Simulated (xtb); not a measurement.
# CH4BrFSi (SMILES C[SiH](F)Br) at GFN2-xTB

What is the solvation energy at fixed shape (ALPB, hexadecane) of CH4BrFSi at GFN2-xTB? 

The calculation is run with xtb 6.7.1.

4 further runs of the same task are left out: 4 set aside as unsound or not needed.

**1. Starting point**

CH4BrFSi: 8 atoms, total charge 0, spin state singlet. SMILES: `C[SiH](F)Br`.

Bond lengths: C1–Si2 1.882 Å, Si2–F3 1.605 Å, Si2–Br4 2.205 Å, C1–H5 1.086 Å, C1–H6 1.195 Å, C1–H7 1.089 Å, Si2–H8 1.445 Å. Some angles: C1–Si2–F3 109.0°, C1–Si2–Br4 109.9°, F3–Si2–Br4 104.8°, C1–Si2–H8 118.2°, F3–Si2–H8 105.8°, Br4–Si2–H8 108.2°, Si2–C1–H5 111.0°, Si2–C1–H6 111.5°, Si2–C1–H7 111.0°, H5–C1–H6 107.8°.

**2. Energy and forces at GFN2-xTB**

Contents of struc.sdf:

```

     RDKit          3D

  8  7  0  0  0  0  0  0  0  0999 V2000
   -0.2098    0.9342    0.2809 C   0  0  0  0  0  0  0  0  0  0  0  0
    0.4396   -0.7836   -0.1295 Si  0  0  1  0  0  4  0  0  0  0  0  0
    1.0599   -1.4394    1.1972 F   0  0  0  0  0  0  0  0  0  0  0  0
   -1.2349   -2.1072   -0.6826 Br  0  0  0  0  0  0  0  0  0  0  0  0
    0.5975    1.5907    0.5930 H   0  0  0  0  0  0  0  0  0  0  0  0
   -0.7458    1.4365   -0.6621 H   0  0  0  0  0  0  0  0  0  0  0  0
   -0.9365    0.8940    1.0903 H   0  0  0  0  0  0  0  0  0  0  0  0
    1.4631   -0.9020   -1.1429 H   0  0  0  0  0  0  0  0  0  0  0  0
  2  1  1  0
  3  2  1  0
  4  2  1  0
  5  1  1  0
  6  1  1  0
  7  1  1  0
  2  8  1  6
M  END
$$$$
```

Run with:

```sh
$ xtb struc.sdf -c 0 --grad --wbo | tee xtb.out
```

The log of the run, shortened:

```text
* xtb version 6.7.1
[...]
          :  # basis functions                  32          :
[...]
          :  # electrons                        26          :
[...]
          :  Hamiltonian                  GFN2-xTB          :
[...]
          :  net charge                          0          :
          :  unpaired electrons                  0          :
[...]
   *** convergence criteria satisfied after 15 iterations ***
[...]
         ::                     SUMMARY                     ::
         :::::::::::::::::::::::::::::::::::::::::::::::::::::
         :: total energy             -14.826671895014 Eh    ::
         :: gradient norm              0.064235235805 Eh/a0 ::
         :: HOMO-LUMO gap              6.194192091160 eV    ::
         ::.................................................::
         :: SCC energy               -14.913171640615 Eh    ::
         :: -> isotropic ES            0.033246867124 Eh    ::
         :: -> anisotropic ES         -0.001786858308 Eh    ::
         :: -> anisotropic XC         -0.012575477404 Eh    ::
         :: -> dispersion             -0.004665509723 Eh    ::
         :: repulsion energy           0.086499745601 Eh    ::
         :: add. restraining           0.000000000000 Eh    ::
         :: total charge              -0.000000000000 e     ::
         :::::::::::::::::::::::::::::::::::::::::::::::::::::
[...]
        13        2.0000           -0.4285041             -11.6602 (HOMO)
        14                         -0.2008717              -5.4660 (LUMO)
[...]
     #   Z          covCN         q      C6AA      α(0)
     1   6 C        3.618    -0.183    24.634     7.159
     2  14 Si       3.334     0.579   112.415    21.274
     3   9 F        0.706    -0.266    11.952     4.082
     4  35 Br       0.830    -0.190   190.049    22.227
     5   1 H        0.925     0.038     2.481     2.463
     6   1 H        0.891     0.027     2.637     2.541
     7   1 H        0.925     0.058     2.228     2.334
     8   1 H        0.923    -0.062     4.406     3.283
[...]
     #   Z sym  total        # sym  WBO       # sym  WBO       # sym  WBO
 ---------------------------------------------------------------------------
     1   6 C    3.987 --     5 H    0.988     6 H    0.984     7 H    0.976
                             2 Si   0.918
     2  14 Si   4.029 --     4 Br   1.105     3 F    1.099     1 C    0.918
                             8 H    0.871
     3   9 F    1.202 --     2 Si   1.099
     4  35 Br   1.233 --     2 Si   1.105
     5   1 H    0.999 --     1 C    0.988
     6   1 H    0.999 --     1 C    0.984
     7   1 H    0.997 --     1 C    0.976
     8   1 H    0.996 --     2 Si   0.871
 ---------------------------------------------------------------------------
molecular dipole:
                 x           y           z       tot (Debye)
 q only:        0.194       0.689      -0.335
   full:        1.193       1.666       0.051       5.210
molecular quadrupole (traceless):
[...]
          | TOTAL ENERGY              -14.826671895014 Eh   |
          | GRADIENT NORM               0.064235235805 Eh/α |
          | HOMO-LUMO GAP               6.194192091160 eV   |
           -------------------------------------------------
[...]
```

Standard error:

```text
normal termination of xtb
```

Run time: 0.029 s. Hardware: 1 thread of Intel Xeon Platinum 8375C at 2.90GHz (Ice Lake), shared host.

**3. Energy and forces at GFN2-xTB (ALPB hexadecane)**

Contents of input.sdf:

```

     RDKit          3D

  8  7  0  0  0  0  0  0  0  0999 V2000
   -0.2098    0.9342    0.2809 C   0  0  0  0  0  0  0  0  0  0  0  0
    0.4396   -0.7836   -0.1295 Si  0  0  1  0  0  4  0  0  0  0  0  0
    1.0599   -1.4394    1.1972 F   0  0  0  0  0  0  0  0  0  0  0  0
   -1.2349   -2.1072   -0.6826 Br  0  0  0  0  0  0  0  0  0  0  0  0
    0.5975    1.5907    0.5930 H   0  0  0  0  0  0  0  0  0  0  0  0
   -0.7458    1.4365   -0.6621 H   0  0  0  0  0  0  0  0  0  0  0  0
   -0.9365    0.8940    1.0903 H   0  0  0  0  0  0  0  0  0  0  0  0
    1.4631   -0.9020   -1.1429 H   0  0  0  0  0  0  0  0  0  0  0  0
  2  1  1  0
  3  2  1  0
  4  2  1  0
  5  1  1  0
  6  1  1  0
  7  1  1  0
  2  8  1  6
M  END
$$$$
```

Run with:

```sh
$ xtb input.sdf --wbo --alpb hexadecane --grad --gfn 2 | tee out.txt
```

The log of the run, shortened:

```text
* xtb version 6.7.1
[...]
      * Solvation model:               ALPB
        Solvent                        hexadecane
[...]
        Solvent mass                       8.6180E+01 g/mol
[...]
          :  # basis functions                  32          :
[...]
          :  # electrons                        26          :
[...]
          :  Hamiltonian                  GFN2-xTB          :
[...]
          :  net charge                          0          :
          :  unpaired electrons                  0          :
[...]
   *** convergence criteria satisfied after 16 iterations ***
[...]
         ::                     SUMMARY                     ::
         :::::::::::::::::::::::::::::::::::::::::::::::::::::
         :: total energy             -14.829774979161 Eh    ::
         :: total w/o Gsasa/hb       -14.828106506978 Eh    ::
         :: gradient norm              0.064261992096 Eh/a0 ::
         :: HOMO-LUMO gap              6.219829053561 eV    ::
         ::.................................................::
         :: SCC energy               -14.916274724762 Eh    ::
         :: -> isotropic ES            0.035327830592 Eh    ::
         :: -> anisotropic ES         -0.001463435069 Eh    ::
         :: -> anisotropic XC         -0.011817646453 Eh    ::
         :: -> dispersion             -0.004637931706 Eh    ::
         :: -> Gsolv                  -0.003197747522 Eh    ::
         ::    -> Gelec               -0.001529275338 Eh    ::
         ::    -> Gsasa               -0.006065399262 Eh    ::
         ::    -> Ghb                  0.000000000000 Eh    ::
         ::    -> Gshift               0.004396927079 Eh    ::
[...]
        13        2.0000           -0.4280020             -11.6465 (HOMO)
        14                         -0.1994275              -5.4267 (LUMO)
[...]
molecular dipole:
                 x           y           z       tot (Debye)
 q only:        0.231       0.772      -0.359
   full:        1.190       1.687       0.035       5.249
molecular quadrupole (traceless):
[...]
          | TOTAL ENERGY              -14.829774979161 Eh   |
          | GRADIENT NORM               0.064261992096 Eh/α |
          | HOMO-LUMO GAP               6.219829053561 eV   |
           -------------------------------------------------
[...]
```

Standard error:

```text
normal termination of xtb
```

Wall time 0.033 s (1 thread of Intel Xeon Platinum 8375C at 2.90GHz (Ice Lake), shared host).

**4. What came out**

Level: GFN2-xTB.

| quantity | value |
| --- | --- |
| gas phase: total energy | -14.82667 Eh |
| gas phase: dipole moment | 5.21 D |
| gas phase: HOMO energy | -11.66 eV |
| gas phase: LUMO energy | -5.47 eV |
| gas phase: HOMO–LUMO gap | 6.19 eV |
| gas phase: dispersion energy | -12.25 kJ/mol |
| gas phase: largest force on an atom | 2.505 eV/Å |
| gas phase: mean polarisability (D4 model) | 65.4 bohr³ |
| ALPB, hexadecane: total energy | -14.82977 Eh |
| ALPB, hexadecane: dipole moment | 5.25 D |
| ALPB, hexadecane: HOMO energy | -11.65 eV |
| ALPB, hexadecane: LUMO energy | -5.43 eV |
| ALPB, hexadecane: HOMO–LUMO gap | 6.22 eV |
| ALPB, hexadecane: dispersion energy | -12.18 kJ/mol |
| ALPB, hexadecane: solvent term in the energy | -8.4 kJ/mol |
| ALPB, hexadecane: largest force on an atom | 2.491 eV/Å |
| ALPB, hexadecane: mean polarisability (D4 model) | 65.2 bohr³ |
| energy change from gas to solvent at fixed shape | -0.084 eV |

The solvent model (ALPB, hexadecane) lowers the energy by 0.08 eV (−1.9 kcal/mol) at the same shape. Mulliken charges (ALPB, hexadecane) run from -0.28 on F3 to +0.59 on Si2.
